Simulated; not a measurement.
# C6H5ClO3Ru: relaxing the atoms, batch in weak fields and harmonic vibrations

Aim: for C6H5ClO3Ru, 4 runs in a chain (relaxing the atoms, batch in weak fields and harmonic vibrations).

Program: an electronic-structure code. Level of theory: DFT PBE, Gaussian basis def2-tzvp, and further levels as typed in the inputs. These are calculated values, not measurements.

## (1) The system as given

Bond lengths (14 of 17 bonds, heavy atoms first): Ru1–C2 2.244 Å, Ru1–C3 2.244 Å, Ru1–C4 2.221 Å, C2–C4 1.405 Å, C3–C4 1.405 Å, Ru1–C10 1.922 Å, C10–O11 1.132 Å, Ru1–C12 1.922 Å, C12–O13 1.132 Å, Ru1–C14 1.866 Å, C14–O15 1.139 Å, Ru1–Cl16 2.432 Å, C4–H5 1.088 Å, C2–H6 1.084 Å. Angles (14 of 42 angles, heavy atoms first): Ru1–C2–C4 70.8°, C2–Ru1–C3 66.6°, C2–Ru1–C4 36.7°, C2–Ru1–C10 97.5°, C2–Ru1–C12 164.0°, C2–Ru1–C14 88.4°, C2–Ru1–Cl16 95.1°, C3–Ru1–C4 36.7°, C3–Ru1–C10 164.0°, C3–Ru1–C12 97.5°, C3–Ru1–C14 88.4°, C3–Ru1–Cl16 95.1°, C4–Ru1–C10 128.1°, C4–Ru1–C12 128.1°.

Structure file:

```xyz
16

Ru   -0.0048   -0.0048    0.1878
C     0.4452    2.1877    0.3548
C     2.1877    0.4452    0.3548
C     1.5357    1.5357   -0.2446
H     1.7165    1.7165   -1.3019
H     0.3923    2.2905    1.4321
H    -0.0984    2.9198   -0.2301
H     2.9198   -0.0984   -0.2301
H     2.2905    0.3923    1.4321
C    -1.9126    0.1439    0.0112
O    -3.0311    0.2537   -0.1224
C     0.1439   -1.9126    0.0112
O     0.2537   -3.0311   -0.1224
C    -0.0792   -0.0792    2.0513
O    -0.1435   -0.1435    3.1869
Cl   -0.0339   -0.0339   -2.2436
```

## (2) Relaxing the atoms: C6H5ClO3Ru

File input.yaml:

```yaml
relax:
  f_tol: 0.001
  max_steps: 200
crystal:
  periodic: [false, false, false]
  atoms:
    - { symbol: Ru, position_ang: [-0.00484, -0.00484, 0.18781] }
    - { symbol: C, position_ang: [0.44516, 2.18767, 0.35482] }
    - { symbol: C, position_ang: [2.18767, 0.44516, 0.35482] }
    - { symbol: C, position_ang: [1.53572, 1.53572, -0.24459] }
    - { symbol: H, position_ang: [1.7165, 1.7165, -1.30191] }
    - { symbol: H, position_ang: [0.39235, 2.29048, 1.43214] }
    - { symbol: H, position_ang: [-0.09836, 2.91982, -0.23012] }
    - { symbol: H, position_ang: [2.91982, -0.09836, -0.23012] }
    - { symbol: H, position_ang: [2.29048, 0.39235, 1.43214] }
    - { symbol: C, position_ang: [-1.91262, 0.14387, 0.01117] }
    - { symbol: O, position_ang: [-3.03112, 0.25375, -0.12236] }
    - { symbol: C, position_ang: [0.14387, -1.91262, 0.01117] }
    - { symbol: O, position_ang: [0.25375, -3.03112, -0.12236] }
    - { symbol: C, position_ang: [-0.07921, -0.07921, 2.0513] }
    - { symbol: O, position_ang: [-0.14347, -0.14347, 3.18688] }
    - { symbol: Cl, position_ang: [-0.0339, -0.0339, -2.2436] }
basis:
  gaussian: { orbitals: def2-tzvp }
hamiltonian:
  xc: pbe
```

Launch:

```bash
$ dft run input.yaml --threads 4 --pin off --max-ram 6144MiB --backend cpu --events-out ev --progress --plain --runs-dir out
```

The log of the run, cut to the lines that bear on the results:

```text
Warning: RAYON_NUM_THREADS=4 ignored (pool sized by the plan → 4); use --threads N
[...]
Functional definition: PBE
[...]
2363 factors; their error is unknown
[...]
mean field -27540.60612038 eV, -1012.0986072308 hartree, gradient 2.5e-5 eV, S^2 0.000000; 0 other end points of the search recorded, 0 dependent functions left out
[...]
reference -27540.60618159 eV, -1012.0986094801 hartree; 49, 49 occupied and 337, 337 virtual orbitals, 2363 factors
relax step   1: F+E_penalty+E_count = -27540.60612038 eV  Δ(F+E_penalty+E_count) = +0.000e0 eV  max|allowed force component| = 1.908e0 eV/Å  Δτ_max = 0.0000 Å  (41 SCF iters, accepted)
[...]
relax step   4: F+E_penalty+E_count = -27540.73478979 eV  Δ(F+E_penalty+E_count) = -1.511e-3 eV  max|allowed force component| = 8.178e-2 eV/Å  Δτ_max = 0.0068 Å  (41 SCF iters, accepted)
[...]
relax step   7: F+E_penalty+E_count = -27540.73619671 eV  Δ(F+E_penalty+E_count) = -1.366e-4 eV  max|allowed force component| = 9.776e-3 eV/Å  Δτ_max = 0.0065 Å  (40 SCF iters, accepted)
[...]
relax step  10: F+E_penalty+E_count = -27540.73621565 eV  Δ(F+E_penalty+E_count) = -2.289e-6 eV  max|allowed force component| = 2.028e-3 eV/Å  Δτ_max = 0.0010 Å  (41 SCF iters, accepted)
[...]
relax step  11: F+E_penalty+E_count = -27540.73621618 eV  Δ(F+E_penalty+E_count) = -5.318e-7 eV  max|allowed force component| = 1.035e-3 eV/Å  Δτ_max = 0.0004 Å  (41 SCF iters, accepted)
[...]
Total energy: -27540.73627751 eV, -1012.1033904170 hartree
Atom 0 at    -0.021026    -0.021026     0.163179 Å, force     0.000210     0.000210    -0.000260 eV/Å
Atom 1 at     0.457681     2.219833     0.386631 Å, force     0.000076    -0.000027     0.000021 eV/Å
Atom 2 at     2.219833     0.457681     0.386631 Å, force    -0.000027     0.000076     0.000021 eV/Å
Atom 3 at     1.535151     1.535151    -0.217040 Å, force     0.000028     0.000028     0.000086 eV/Å
Atom 4 at     1.652718     1.652718    -1.296290 Å, force     0.000058     0.000058     0.000051 eV/Å
Atom 5 at     0.437319     2.407728     1.461461 Å, force    -0.000032     0.000046     0.000037 eV/Å
Atom 6 at    -0.112697     2.919005    -0.225387 Å, force    -0.000009    -0.000022    -0.000039 eV/Å
Atom 7 at     2.919005    -0.112697    -0.225387 Å, force    -0.000022    -0.000009    -0.000039 eV/Å
Atom 8 at     2.407728     0.437319     1.461461 Å, force     0.000046    -0.000032     0.000037 eV/Å
Atom 9 at    -1.924056     0.120468    -0.018340 Å, force    -0.000053    -0.000008     0.000053 eV/Å
Atom 10 at    -3.062717     0.222154    -0.132971 Å, force     0.000005    -0.000006    -0.000020 eV/Å
Atom 11 at     0.120468    -1.924056    -0.018340 Å, force    -0.000008    -0.000053     0.000053 eV/Å
Atom 12 at     0.222154    -3.062717    -0.132971 Å, force    -0.000006     0.000005    -0.000020 eV/Å
Atom 13 at    -0.088058    -0.088058     2.033579 Å, force    -0.000116    -0.000116     0.000092 eV/Å
Atom 14 at    -0.146294    -0.146294     3.186415 Å, force     0.000022     0.000022    -0.000043 eV/Å
Atom 15 at    -0.035410    -0.035411    -2.285441 Å, force    -0.000174    -0.000174    -0.000030 eV/Å
Dipole moment:     0.292003     0.292003     0.604693 e Å
```

Run time: 3.5 min. Hardware: 4 threads of Arm Neoverse N1, shared host; peak memory 0.9 GiB.

The steps of the relaxation:

```
step  energy from step 1 (eV)  largest force component (eV/Å)
   1                   0.0000                          1.9081
   2                  -0.1075                          0.3191
   3                  -0.1272                          0.1524
   4                  -0.1287                          0.0818
   5                  -0.1297                          0.0370
   6                  -0.1299                          0.0234
   7                  -0.1301                          0.0098
   8                  -0.1301                          0.0068
   9                  -0.1301                          0.0052
  10                  -0.1301                          0.0020
  11                  -0.1301                          0.0010
  12                  -0.1301                          0.0003
```

Step 1 is the start.

Before: Bond lengths (14 of 17 bonds, heavy atoms first): Ru1–C2 2.244 Å, Ru1–C3 2.244 Å, Ru1–C4 2.221 Å, C2–C4 1.405 Å, C3–C4 1.405 Å, Ru1–C10 1.922 Å, C10–O11 1.132 Å, Ru1–C12 1.922 Å, C12–O13 1.132 Å, Ru1–C14 1.866 Å, C14–O15 1.139 Å, Ru1–Cl16 2.432 Å, C4–H5 1.088 Å, C2–H6 1.084 Å. Angles (14 of 42 angles, heavy atoms first): Ru1–C2–C4 70.8°, C2–Ru1–C3 66.6°, C2–Ru1–C4 36.7°, C2–Ru1–C10 97.5°, C2–Ru1–C12 164.0°, C2–Ru1–C14 88.4°, C2–Ru1–Cl16 95.1°, C3–Ru1–C4 36.7°, C3–Ru1–C10 164.0°, C3–Ru1–C12 97.5°, C3–Ru1–C14 88.4°, C3–Ru1–Cl16 95.1°, C4–Ru1–C10 128.1°, C4–Ru1–C12 128.1°.

After: Bond lengths (14 of 17 bonds, heavy atoms first): Ru1–C2 2.302 Å, Ru1–C3 2.302 Å, Ru1–C4 2.233 Å, C2–C4 1.412 Å, C3–C4 1.412 Å, Ru1–C10 1.917 Å, C10–O11 1.149 Å, Ru1–C12 1.917 Å, C12–O13 1.149 Å, Ru1–C14 1.873 Å, C14–O15 1.156 Å, Ru1–Cl16 2.449 Å, C4–H5 1.092 Å, C2–H6 1.091 Å. Angles (14 of 42 angles, heavy atoms first): Ru1–C2–C4 69.2°, C2–Ru1–C3 65.5°, C2–Ru1–C4 36.2°, C2–Ru1–C10 98.3°, C2–Ru1–C12 163.8°, C2–Ru1–C14 86.9°, C2–Ru1–Cl16 96.0°, C3–Ru1–C4 36.2°, C3–Ru1–C10 163.8°, C3–Ru1–C12 98.3°, C3–Ru1–C14 86.9°, C3–Ru1–Cl16 96.0°, C4–Ru1–C10 128.6°, C4–Ru1–C12 128.6°.

## (3) Batch in weak fields

It takes final geometries of earlier steps.

File input.yaml:

```yaml
hamiltonian:
  xc: pbe
batch:
  members: [f0p.yaml, f0m.yaml, f1p.yaml, f1m.yaml, f2p.yaml, f2m.yaml]
output:
  forces: true
scf:
  lower_state_search: "off"
# f0m.yaml, one of 6 members:
crystal:
  periodic: [false, false, false]
  atoms:
    - { symbol: Ru, position_ang: [-0.0210256, -0.0210256, 0.16317872] }
    - { symbol: C, position_ang: [0.45768147, 2.21983346, 0.38663106] }
    - { symbol: C, position_ang: [2.21983346, 0.45768147, 0.38663106] }
    - { symbol: C, position_ang: [1.53515088, 1.53515088, -0.2170395] }
    - { symbol: H, position_ang: [1.6527181, 1.6527181, -1.29629049] }
    - { symbol: H, position_ang: [0.43731922, 2.4077284, 1.46146072] }
    - { symbol: H, position_ang: [-0.11269667, 2.91900477, -0.2253866] }
    - { symbol: H, position_ang: [2.91900477, -0.11269667, -0.2253866] }
    - { symbol: H, position_ang: [2.4077284, 0.43731921, 1.46146072] }
    - { symbol: C, position_ang: [-1.9240565, 0.12046769, -0.01833975] }
    - { symbol: O, position_ang: [-3.06271672, 0.22215423, -0.13297136] }
    - { symbol: C, position_ang: [0.12046768, -1.92405649, -0.01833976] }
    - { symbol: O, position_ang: [0.22215423, -3.06271672, -0.13297137] }
    - { symbol: C, position_ang: [-0.08805775, -0.08805774, 2.03357855] }
    - { symbol: O, position_ang: [-0.14629449, -0.14629449, 3.18641521] }
    - { symbol: Cl, position_ang: [-0.03541049, -0.03541051, -2.28544061] }
basis:
  gaussian:
    orbitals: def2-tzvp
    point_charges:
      - { charge: 2.500062, position_ang: [60.411362, 0.411362, 0.282949] }
      - { charge: -2.500062, position_ang: [-59.588638, 0.411362, 0.282949] }
```

The log of the run, cut to the lines that bear on the results:

```text
Warning: RAYON_NUM_THREADS=4 ignored (pool sized by the plan → 4); use --threads N
[...]
[... 1 set-up line as earlier in the session ...]
[...]
Member 0: Total energy: -27540.74243604 eV, -1012.1036167388 hartree
Member 0: Atom 0 at    -0.021026    -0.021026     0.163179 Å, force    -0.025994     0.004774     0.002246 eV/Å
Member 0: Atom 1 at     0.457681     2.219833     0.386631 Å, force    -0.001005    -0.003897     0.000784 eV/Å
Member 0: Atom 2 at     2.219833     0.457681     0.386631 Å, force    -0.001806     0.002055    -0.001464 eV/Å
Member 0: Atom 3 at     1.535151     1.535151    -0.217039 Å, force     0.004694    -0.002323    -0.000911 eV/Å
Member 0: Atom 4 at     1.652718     1.652718    -1.296290 Å, force     0.002146     0.001379     0.000721 eV/Å
Member 0: Atom 5 at     0.437319     2.407728     1.461461 Å, force     0.001621     0.000363     0.000196 eV/Å
[...]
Member 5: Atom 8 at     2.407728     0.437319     1.461461 Å, force    -0.000321     0.000577     0.000651 eV/Å
Member 5: Atom 9 at    -1.924057     0.120468    -0.018340 Å, force    -0.004517    -0.000039    -0.010829 eV/Å
Member 5: Atom 10 at    -3.062717     0.222154    -0.132971 Å, force     0.002654    -0.000064     0.003774 eV/Å
Member 5: Atom 11 at     0.120468    -1.924056    -0.018340 Å, force    -0.000039    -0.004518    -0.010829 eV/Å
Member 5: Atom 12 at     0.222154    -3.062717    -0.132971 Å, force    -0.000064     0.002655     0.003774 eV/Å
Member 5: Atom 13 at    -0.088058    -0.088058     2.033579 Å, force     0.003363     0.003363    -0.045888 eV/Å
Member 5: Atom 14 at    -0.146294    -0.146294     3.186415 Å, force    -0.002051    -0.002051     0.036116 eV/Å
Member 5: Atom 15 at    -0.035410    -0.035411    -2.285441 Å, force    -0.000974    -0.000974     0.015881 eV/Å
Member 5: Dipole moment:     0.291419     0.291419     0.576806 e Å
Member 5: Checks for a lower state left out: stability, starts, cluster_reference, orbital_swaps, neighbouring_geometries, increment
```

It took 85 s on 4 threads of Arm Neoverse N1, shared host; peak memory 2.2 GiB.

## (4) Harmonic vibrations

It takes the final geometry of step 3.

Changes to input.yaml since step 3:

```diff
@@ -1,10 +1 @@
-hamiltonian:
-  xc: pbe
-batch:
-  members: [f0p.yaml, f0m.yaml, f1p.yaml, f1m.yaml, f2p.yaml, f2m.yaml]
-output:
-  forces: true
-scf:
-  lower_state_search: "off"
-# f0m.yaml, one of 6 members:
 crystal:
@@ -29,6 +20,5 @@
 basis:
-  gaussian:
-    orbitals: def2-tzvp
-    point_charges:
-      - { charge: 2.500062, position_ang: [60.411362, 0.411362, 0.282949] }
-      - { charge: -2.500062, position_ang: [-59.588638, 0.411362, 0.282949] }
+  gaussian: { orbitals: def2-tzvp }
+hamiltonian:
+  xc: pbe
+phonons: {}
```

Launch:

```bash
$ dft run input.yaml --threads 4 --pin off --max-ram 6144MiB --backend cpu --events-out ev --progress --plain --runs-dir out
```

The log of the run, cut to the lines that bear on the results:

```text
Warning: RAYON_NUM_THREADS=4 ignored (pool sized by the plan → 4); use --threads N
[...]
[... 1 set-up line as earlier in the session ...]
[...]
2363 factors; their error is unknown
[...]
mean field -27540.73626151 eV, -1012.1033898288 hartree, gradient 2.8e-5 eV, S^2 0.000000; 0 other end points of the search recorded, 0 dependent functions left out
[...]
reference -27540.73632295 eV, -1012.1033920868 hartree; 49, 49 occupied and 337, 337 virtual orbitals, 2363 factors
[...]
2363 factors; their error is unknown
[...]
mean field -27540.73614233 eV, -1012.1033854492 hartree, gradient 3.1e-6 eV, S^2 0.000000; 0 other end points of the search recorded, 0 dependent functions left out
[...]
reference -27540.73620374 eV, -1012.1033877060 hartree; 49, 49 occupied and 337, 337 virtual orbitals, 2363 factors
[...]
2363 factors; their error is unknown
[...]
2363 factors; their error is unknown
mean field -27540.73622553 eV, -1012.1033885069 hartree, gradient 3.1e-6 eV, S^2 0.000000; 0 other end points of the search recorded, 0 dependent functions left out
[...]
reference -27540.73628697 eV, -1012.1033907647 hartree; 49, 49 occupied and 337, 337 virtual orbitals, 2363 factors
[...]
2363 factors; their error is unknown
mean field -27540.73622485 eV, -1012.1033884817 hartree, gradient 3.1e-6 eV, S^2 0.000000; 0 other end points of the search recorded, 0 dependent functions left out
[...]
reference -27540.73628629 eV, -1012.1033907397 hartree; 49, 49 occupied and 337, 337 virtual orbitals, 2363 factors
[...]
2363 factors; their error is unknown
mean field -27540.73621441 eV, -1012.1033880983 hartree, gradient 3.1e-6 eV, S^2 0.000000; 0 other end points of the search recorded, 0 dependent functions left out
[...]
reference -27540.73627586 eV, -1012.1033903563 hartree; 49, 49 occupied and 337, 337 virtual orbitals, 2363 factors
[...]
2363 factors; their error is unknown
```

## (5) More of the same log: pbe-vib

Output, continued, cut to the lines that bear on the results:

```text
[...]
mean field -27540.73621251 eV, -1012.1033880282 hartree, gradient 3.1e-6 eV, S^2 0.000000; 0 other end points of the search recorded, 0 dependent functions left out
[...]
reference -27540.73627395 eV, -1012.1033902860 hartree; 49, 49 occupied and 337, 337 virtual orbitals, 2363 factors
[...]
2363 factors; their error is unknown
mean field -27540.73621805 eV, -1012.1033882320 hartree, gradient 3.1e-6 eV, S^2 0.000000; 0 other end points of the search recorded, 0 dependent functions left out
[...]
reference -27540.73627949 eV, -1012.1033904899 hartree; 49, 49 occupied and 337, 337 virtual orbitals, 2363 factors
[...]
2363 factors; their error is unknown
mean field -27540.73621812 eV, -1012.1033882345 hartree, gradient 3.1e-6 eV, S^2 0.000000; 0 other end points of the search recorded, 0 dependent functions left out
[...]
Atom 6 at    -0.112697     2.919005    -0.225387 Å, force     0.000138     0.000355    -0.000001 eV/Å
Atom 7 at     2.919005    -0.112697    -0.225387 Å, force     0.000355     0.000138    -0.000001 eV/Å
Atom 8 at     2.407728     0.437319     1.461461 Å, force    -0.000014     0.000062     0.000050 eV/Å
Atom 9 at    -1.924057     0.120468    -0.018340 Å, force    -0.000238    -0.000006     0.000029 eV/Å
Atom 10 at    -3.062717     0.222154    -0.132971 Å, force     0.000070     0.000069     0.000083 eV/Å
Atom 11 at     0.120468    -1.924056    -0.018340 Å, force    -0.000006    -0.000238     0.000029 eV/Å
Atom 12 at     0.222154    -3.062717    -0.132971 Å, force     0.000069     0.000070     0.000083 eV/Å
Atom 13 at    -0.088058    -0.088058     2.033579 Å, force    -0.000076    -0.000076     0.000086 eV/Å
Atom 14 at    -0.146294    -0.146294     3.186415 Å, force     0.000144     0.000144    -0.000042 eV/Å
Atom 15 at    -0.035410    -0.035411    -2.285441 Å, force    -0.000242    -0.000242    -0.000100 eV/Å
Dipole moment:     0.292004     0.292004     0.604695 e Å
[...]
```

Run time: 9.7 min. Hardware: 4 threads of Arm Neoverse N1, shared host; peak memory 0.89 GiB.

Harmonic frequencies from the force constants, with rigid motions projected out (i: imaginary):

```csv
mode,cm⁻¹,IR (km/mol)
1,69,2.2
2,77,0.2
3,79,0.3
4,91,0.3
5,105,1.5
6,105,0.8
7,114,0.4
8,180,1.9
9,294,14.3
10,312,6.7
11,322,1.7
12,396,2.3
13,443,7.0
14,445,0.3
15,455,26.6
16,458,0.0
17,481,8.8
18,505,11.8
19,515,2.1
20,531,53.8
21,584,40.5
22,612,67.0
23,780,1.7
24,784,1.1
25,893,2.5
26,916,0.5
27,930,14.2
28,1004,6.1
29,1007,5.0
30,1204,0.2
31,1246,1.6
32,1394,2.0
33,1461,6.4
34,1508,10.6
35,2002,640.4
36,2034,725.6
37,2089,444.4
38,3073,2.0
39,3075,1.8
40,3106,0.8
41,3162,0.6
42,3164,1.0
```

## (6) Relaxing the atoms: PBE0, Gaussian basis def2-tzvp

It takes the final geometry of step 2.

Changes to input.yaml since step 4:

```diff
@@ -1 +1,4 @@
+relax:
+  f_tol: 0.001
+  max_steps: 200
 crystal:
@@ -22,3 +25,2 @@
 hamiltonian:
-  xc: pbe
-phonons: {}
+  xc: pbe0
```

Launch:

```bash
$ dft run input.yaml --threads 4 --pin off --max-ram 6144MiB --backend cpu --events-out ev --progress --plain --runs-dir out
```

The log of the run, cut to the lines that bear on the results:

```text
Warning: RAYON_NUM_THREADS=4 ignored (pool sized by the plan → 4); use --threads N
[...]
Functional definition: PBE0
[...]
2399 factors; their error is unknown
[...]
mean field -27539.93314813 eV, -1012.0738759568 hartree, gradient 2.8e-5 eV, S^2 0.000000; 0 other end points of the search recorded, 0 dependent functions left out
[...]
reference -27539.93319137 eV, -1012.0738775457 hartree; 49, 49 occupied and 337, 337 virtual orbitals, 2399 factors
relax step   1: F+E_penalty+E_count = -27539.93314813 eV  Δ(F+E_penalty+E_count) = +0.000e0 eV  max|allowed force component| = 1.922e0 eV/Å  Δτ_max = 0.0000 Å  (39 SCF iters, accepted)
[...]
relax step   3: F+E_penalty+E_count = -27540.00329748 eV  Δ(F+E_penalty+E_count) = -1.502e-3 eV  max|allowed force component| = 6.612e-2 eV/Å  Δτ_max = 0.0270 Å  (41 SCF iters, accepted)
[...]
Atom 6 at    -0.111471     2.897043    -0.220734 Å, force     0.000075     0.000069    -0.000005 eV/Å
Atom 7 at     2.897043    -0.111471    -0.220734 Å, force     0.000069     0.000075    -0.000005 eV/Å
Atom 8 at     2.391037     0.431924     1.454543 Å, force    -0.000193    -0.000045    -0.000019 eV/Å
Atom 9 at    -1.917869     0.125886    -0.020271 Å, force     0.000060    -0.000163     0.000201 eV/Å
Atom 10 at    -3.039046     0.229564    -0.137221 Å, force    -0.000392     0.000105    -0.000088 eV/Å
Atom 11 at     0.125886    -1.917869    -0.020271 Å, force    -0.000163     0.000060     0.000201 eV/Å
Atom 12 at     0.229564    -3.039046    -0.137221 Å, force     0.000105    -0.000392    -0.000088 eV/Å
Atom 13 at    -0.075732    -0.075732     2.027931 Å, force    -0.000075    -0.000075     0.000316 eV/Å
Atom 14 at    -0.123815    -0.123815     3.164253 Å, force     0.000027     0.000027    -0.000061 eV/Å
Atom 15 at    -0.030351    -0.030351    -2.264640 Å, force    -0.000013    -0.000013    -0.000067 eV/Å
Dipole moment:     0.249901     0.249901     0.697898 e Å
```

Run time: 7.1 min. Hardware: 4 threads of Arm Neoverse N1, shared host; peak memory 1.3 GiB.

Step by step:

| step | E - E(step 1) (eV) | largest force component (eV/Å) |
| --- | --- | --- |
| 1 | 0.0000 | 1.9223 |
| 2 | -0.0686 | 0.1295 |
| 3 | -0.0701 | 0.0661 |
| 4 | -0.0710 | 0.0366 |
| 5 | -0.0711 | 0.0190 |
| 6 | -0.0711 | 0.0051 |
| 7 | -0.0711 | 0.0030 |
| 8 | -0.0711 | 0.0033 |
| 9 | -0.0711 | 0.0014 |
| 10 | -0.0711 | 0.0020 |
| 11 | -0.0711 | 0.0004 |

Step 1 is the start. Step 10 was tried and not accepted.

Before: Bond lengths (14 of 17 bonds, heavy atoms first): Ru1–C2 2.302 Å, Ru1–C3 2.302 Å, Ru1–C4 2.233 Å, C2–C4 1.412 Å, C3–C4 1.412 Å, Ru1–C10 1.917 Å, C10–O11 1.149 Å, Ru1–C12 1.917 Å, C12–O13 1.149 Å, Ru1–C14 1.873 Å, C14–O15 1.156 Å, Ru1–Cl16 2.449 Å, C4–H5 1.092 Å, C2–H6 1.091 Å. Angles (14 of 42 angles, heavy atoms first): Ru1–C2–C4 69.2°, C2–Ru1–C3 65.5°, C2–Ru1–C4 36.2°, C2–Ru1–C10 98.3°, C2–Ru1–C12 163.8°, C2–Ru1–C14 86.9°, C2–Ru1–Cl16 96.0°, C3–Ru1–C4 36.2°, C3–Ru1–C10 163.8°, C3–Ru1–C12 98.3°, C3–Ru1–C14 86.9°, C3–Ru1–Cl16 96.0°, C4–Ru1–C10 128.6°, C4–Ru1–C12 128.6°.

After: Bond lengths (14 of 17 bonds, heavy atoms first): Ru1–C2 2.270 Å, Ru1–C3 2.270 Å, Ru1–C4 2.209 Å, C2–C4 1.403 Å, C3–C4 1.403 Å, Ru1–C10 1.918 Å, C10–O11 1.132 Å, Ru1–C12 1.918 Å, C12–O13 1.132 Å, Ru1–C14 1.869 Å, C14–O15 1.138 Å, Ru1–Cl16 2.426 Å, C4–H5 1.084 Å, C2–H6 1.084 Å. Angles (14 of 42 angles, heavy atoms first): Ru1–C2–C4 69.4°, C2–Ru1–C3 66.0°, C2–Ru1–C4 36.5°, C2–Ru1–C10 98.1°, C2–Ru1–C12 164.1°, C2–Ru1–C14 86.5°, C2–Ru1–Cl16 96.2°, C3–Ru1–C4 36.5°, C3–Ru1–C10 164.1°, C3–Ru1–C12 98.1°, C3–Ru1–C14 86.5°, C3–Ru1–Cl16 96.2°, C4–Ru1–C10 128.7°, C4–Ru1–C12 128.7°.

## (7) Summary of results

| step | level | energy above the lowest (eV) | charge | 2S+1 typed | ⟨S²⟩ | dipole (D) | time |
| --- | --- | --- | --- | --- | --- | --- | --- |
| 2 | PBE, Gaussian basis def2-tzvp | 0.000 | 0 | 1 | 0.00 | 3.52 | 3.5 min |
| 4 | PBE, Gaussian basis def2-tzvp | 0.000 | 0 | 1 | 0.00 | 3.52 | 9.7 min |
| 6 | PBE0, Gaussian basis def2-tzvp | n/a | 0 | 1 | 0.00 | 3.76 | 7.1 min |

Energies compare only among runs of one formula, size, charge, level and basis; each such set counts from its lowest member.

```
                     quantity            value
 mean polarisability (step 3)         19.34 Å³
harmonic frequencies (step 4)  69 to 3164 cm⁻¹
   zero-point energy (step 4)         2.604 eV
```

What this shows: In step 4 all modes are real: a minimum.
